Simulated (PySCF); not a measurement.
# CdH⁻ at other levels of theory, part 3 of 3

PySCF 2.14.0; each run moves one setting of the base script, with the edits that it forces. The steps go on from the part before.

## Step 4: Wb97m-v

Run 2 changes functional: pbe → wb97m-v.

The input, input.py:

```python
from pyscf import gto, dft

mol = gto.M(
    atom='Cd 0 0 0; H 0 0 1.638',
    basis='def2-svp',
    ecp={'Cd': 'def2-svp'},
    charge=-1,
    spin=0,
    symmetry=True,
    verbose=4,
)
mf = dft.RKS(mol, xc='wb97m-v')
mf.kernel()
mf.dip_moment()
print('orbital energies (hartree):', mf.mo_energy[..., max(0, mol.nelec[1]-3):mol.nelec[0]+3].round(4))
```

Run with:

```sh
$ python input.py
```

The log of the run:

```text
[... 48 set-up lines left out, the same as in an earlier log ...]
XC functionals = wb97m-v
    N. Mardirossian and M. Head-Gordon.,  J. Chem. Phys. 144, 214110 (2016)
[... 8 set-up lines left out, the same as in an earlier log ...]
** Following is NLC and NLC Grids **
NLC functional = wb97m-v
[... 15 set-up lines left out, the same as in an earlier log ...]
init E= -153.966697591061
HOMO (A1) = -0.650081878900886  LUMO (E1y) = -0.454782127747472  gap/eV = 5.31438
cycle= 1 E= -167.491634263416  delta_E= -13.5  |g|= 1.56  |ddm|= 3.55
HOMO (A1) = 0.21038361972529  LUMO (E1y) = 0.274148469108071  gap/eV = 1.73513
cycle= 2 E= -167.391229370993  delta_E=  0.1  |g|= 2.17  |ddm|= 5.01
HOMO (A1) = 0.0325229672249825  LUMO (E1y) = 0.227491861192922  gap/eV = 5.30537
cycle= 3 E= -168.207364297734  delta_E= -0.816  |g|= 0.08  |ddm|= 2.08
HOMO (A1) = -0.00554678116197227  LUMO (E1y) = 0.213240802863898  gap/eV = 5.95351
cycle= 4 E= -168.210559967603  delta_E= -0.0032  |g|= 0.0183  |ddm|= 0.288
HOMO (A1) = -0.00850310040898083  LUMO (E1y) = 0.2096752555749  gap/eV = 5.93694
cycle= 5 E= -168.210712134848  delta_E= -0.000152  |g|= 0.00624  |ddm|= 0.0608
HOMO (A1) = -0.00873782852452099  LUMO (E1y) = 0.208694980147695  gap/eV = 5.91665
cycle= 6 E= -168.210736823329  delta_E= -2.47e-05  |g|= 0.00204  |ddm|= 0.0309
HOMO (A1) = -0.00856692946160109  LUMO (E1y) = 0.208654121046034  gap/eV = 5.91089
cycle= 7 E= -168.210740482905  delta_E= -3.66e-06  |g|= 0.00044  |ddm|= 0.0155
HOMO (A1) = -0.00852160212530517  LUMO (E1y) = 0.208679884938709  gap/eV = 5.91035
cycle= 8 E= -168.210740783186  delta_E= -3e-07  |g|= 0.000105  |ddm|= 0.00512
HOMO (A1) = -0.00854370916421665  LUMO (E1y) = 0.208660033196636  gap/eV = 5.91041
cycle= 9 E= -168.210740804085  delta_E= -2.09e-08  |g|= 2.84e-05  |ddm|= 0.00144
HOMO (A1) = -0.0085439011151669  LUMO (E1y) = 0.20865968507402  gap/eV = 5.91041
cycle= 10 E= -168.210740805388  delta_E= -1.3e-09  |g|= 3.13e-06  |ddm|= 0.000403
HOMO (A1) = -0.00854439826632891  LUMO (E1y) = 0.208659433219103  gap/eV = 5.91042
cycle= 11 E= -168.210740805402  delta_E= -1.36e-11  |g|= 6.06e-07  |ddm|= 2.93e-05
HOMO (A1) = -0.00854433644289454  LUMO (E1y) = 0.20865948478505  gap/eV = 5.91042
Extra cycle  E= -168.210740805403  delta_E= -4.83e-13  |g|= 2.44e-07  |ddm|= 2.3e-06
converged SCF energy = -168.210740805403

WARN: System has nonzero charge -1; the dipole moment is origin-dependent.
Location of origin: [0. 0. 0.]

Dipole moment(X, Y, Z, Debye):  0.00000,  0.00000,  1.80071
orbital energies (hartree): [-0.3828 -0.1893 -0.0085  0.2087  0.2087  0.2974]
```

It took 38 s on 1 thread, shared host.

Result: E(SCF) = -168.210741 Eh, 11 cycles.

## Step 5: Scan

Run 3 changes functional: pbe → scan.

The input, input.py:

```python
from pyscf import gto, dft

mol = gto.M(
    atom='Cd 0 0 0; H 0 0 1.638',
    basis='def2-svp',
    ecp={'Cd': 'def2-svp'},
    charge=-1,
    spin=0,
    symmetry=True,
    verbose=4,
)
mf = dft.RKS(mol, xc='scan')
mf.kernel()
mf.dip_moment()
print('orbital energies (hartree):', mf.mo_energy[..., max(0, mol.nelec[1]-3):mol.nelec[0]+3].round(4))
```

Run with:

```sh
$ python input.py
```

The log of the run:

```text
[... 48 set-up lines left out, the same as in an earlier log ...]
XC functionals = scan
    J. Sun, A. Ruzsinszky, and J. P. Perdew.,  Phys. Rev. Lett. 115, 036402 (2015)
    J. Sun, A. Ruzsinszky, and J. P. Perdew.,  Phys. Rev. Lett. 115, 036402 (2015)
[... 14 set-up lines left out, the same as in an earlier log ...]
init E= -154.304520150478
HOMO (A1) = -0.709669305099498  LUMO (E1y) = -0.569816755713193  gap/eV = 3.80558
cycle= 1 E= -167.350266754445  delta_E=  -13  |g|= 1.79  |ddm|=  4.4
HOMO (E2y) = 0.383095071939968  LUMO (E1y) = 0.394659871289215  gap/eV = 0.31469
cycle= 2 E= -155.818844229859  delta_E= 11.5  |g|= 6.15  |ddm|= 11.4
HOMO (A1) = 0.0664861394085126  LUMO (E1y) = 0.152990365590147  gap/eV = 2.35390
cycle= 3 E= -168.301377580387  delta_E= -12.5  |g|= 0.168  |ddm|= 10.1
HOMO (A1) = 0.101019491937077  LUMO (E1y) = 0.163129223534467  gap/eV = 1.69009
cycle= 4 E= -168.319364366216  delta_E= -0.018  |g|= 0.0671  |ddm|= 1.18
HOMO (A1) = 0.0796911514067662  LUMO (E1y) = 0.146615392884987  gap/eV = 1.82110
cycle= 5 E= -168.320697365276  delta_E= -0.00133  |g|= 0.011  |ddm|= 0.165
HOMO (A1) = 0.0770912468038025  LUMO (E1y) = 0.143797034894622  gap/eV = 1.81516
cycle= 6 E= -168.320722964442  delta_E= -2.56e-05  |g|= 0.00186  |ddm|= 0.0177
HOMO (A1) = 0.0765119805338372  LUMO (E1y) = 0.143259023529577  gap/eV = 1.81628
cycle= 7 E= -168.320723590639  delta_E= -6.26e-07  |g|= 7.03e-05  |ddm|= 0.00343
HOMO (A1) = 0.0765050645369016  LUMO (E1y) = 0.143251605051234  gap/eV = 1.81627
cycle= 8 E= -168.320723592672  delta_E= -2.03e-09  |g|= 2.26e-05  |ddm|= 0.000325
HOMO (A1) = 0.0765037044639936  LUMO (E1y) = 0.143249644251641  gap/eV = 1.81625
cycle= 9 E= -168.320723592764  delta_E= -9.19e-11  |g|= 2.25e-05  |ddm|= 0.000121
HOMO (A1) = 0.0765064244016904  LUMO (E1y) = 0.143251323254931  gap/eV = 1.81622
Extra cycle  E= -168.320723592778  delta_E= -1.38e-11  |g|= 2.18e-05  |ddm|= 7.89e-05
converged SCF energy = -168.320723592778

WARN: System has nonzero charge -1; the dipole moment is origin-dependent.
Location of origin: [0. 0. 0.]

Dipole moment(X, Y, Z, Debye):  0.00000,  0.00000,  1.59067
orbital energies (hartree): [-0.2215 -0.0738  0.0765  0.1433  0.1433  0.262 ]
```

Wall time 1.5 s (1 thread, shared host).

This run: E(SCF) = -168.320724 Eh, 9 cycles.

## Step 6: UKS

Run 4 changes SCF type: RKS → UKS.

The input, input.py:

```python
from pyscf import gto, dft

mol = gto.M(
    atom='Cd 0 0 0; H 0 0 1.638',
    basis='def2-svp',
    ecp={'Cd': 'def2-svp'},
    charge=-1,
    spin=0,
    symmetry=True,
    verbose=4,
)
mf = dft.UKS(mol, xc='pbe')
mf.kernel()
mf.dip_moment()
print('orbital energies (hartree):', [e[max(0, n-3):n+3].round(4) for e, n in zip(mf.mo_energy, mol.nelec)])
```

Run with:

```sh
$ python input.py
```

The log of the run:

```text
[lines on the frontier levels of each cycle are left out]
[... 32 set-up lines left out, the same as in an earlier log ...]
******** <class 'pyscf.dft.uks_symm.SymAdaptedUKS'> ********
method = SymAdaptedUKS
[... 12 set-up lines left out, the same as in an earlier log ...]
number electrons alpha = 11  beta = 11
[... 20 set-up lines left out, the same as in an earlier log ...]
init E= -154.388239106284
cycle= 1 E= -167.246806305859  delta_E= -12.9  |g|=  1.3  |ddm|=  3.2
cycle= 2 E= -154.118096305445  delta_E= 13.1  |g|= 4.54  |ddm|= 9.21
cycle= 3 E= -168.273556345008  delta_E= -14.2  |g|= 0.0951  |ddm|= 8.32
cycle= 4 E= -168.281779377231  delta_E= -0.00822  |g|= 0.0664  |ddm|= 0.681
cycle= 5 E= -168.283827410727  delta_E= -0.00205  |g|= 0.0189  |ddm|= 0.155
cycle= 6 E= -168.284035461013  delta_E= -0.000208  |g|= 0.00291  |ddm|= 0.0517
cycle= 7 E= -168.284040317498  delta_E= -4.86e-06  |g|= 0.000941  |ddm|= 0.00939
cycle= 8 E= -168.284041212672  delta_E= -8.95e-07  |g|= 9.99e-05  |ddm|= 0.00315
cycle= 9 E= -168.284041218751  delta_E= -6.08e-09  |g|= 1.16e-05  |ddm|= 0.000242
cycle= 10 E= -168.284041218848  delta_E= -9.67e-11  |g|= 4.68e-07  |ddm|= 3.82e-05
Extra cycle  E= -168.284041218848  delta_E= 2.84e-14  |g|= 6.82e-07  |ddm|= 3.98e-06
converged SCF energy = -168.284041218848  <S^2> = 1.9539925e-14  2S+1 = 1

WARN: System has nonzero charge -1; the dipole moment is origin-dependent.
Location of origin: [0. 0. 0.]

Dipole moment(X, Y, Z, Debye):  0.00000,  0.00000,  1.65444
orbital energies (hartree): [array([-0.2081, -0.0629,  0.0832,  0.1365,  0.1365,  0.235 ]), array([-0.2081, -0.0629,  0.0832,  0.1365,  0.1365,  0.235 ])]
```

It took 1.5 s on 1 thread, shared host.

Outcome: E(SCF) = -168.284041 Eh (no change), 10 cycles.

## Step 7: All runs together

The summary covers parts 1 to 3.

```
         run  E(SCF) (hartree)  from base (eV)  cycles  gap (eV)                                                                  after the SCF
        base       -168.284041               0      10      1.45                                                                            n/a
NEVPT2 (RHF)       -167.345780  not comparable      10      6.27  NEVPT2 correlation -10.766 eV (from the SCF energy, the CASSCF gain included)
     wb97m-v       -168.210741  not comparable      11      5.91                                                                            n/a
        scan       -168.320724  not comparable       9      1.82                                                                            n/a
         UKS       -168.284041          0.0000      10      1.45                                                                            n/a
```

Wall time on 1 thread, shared host, start-up included: base 1.1 s; NEVPT2 (RHF) 1.6 s; wb97m-v 38 s; scan 1.5 s; UKS 1.5 s.

In words: The SCF energy stays the same, to the digits that matter, with UKS. Total energies of different functionals can't be compared with each other; differences within one functional can. The dearest run is “wb97m-v”, at 38 s against 1.1 s.
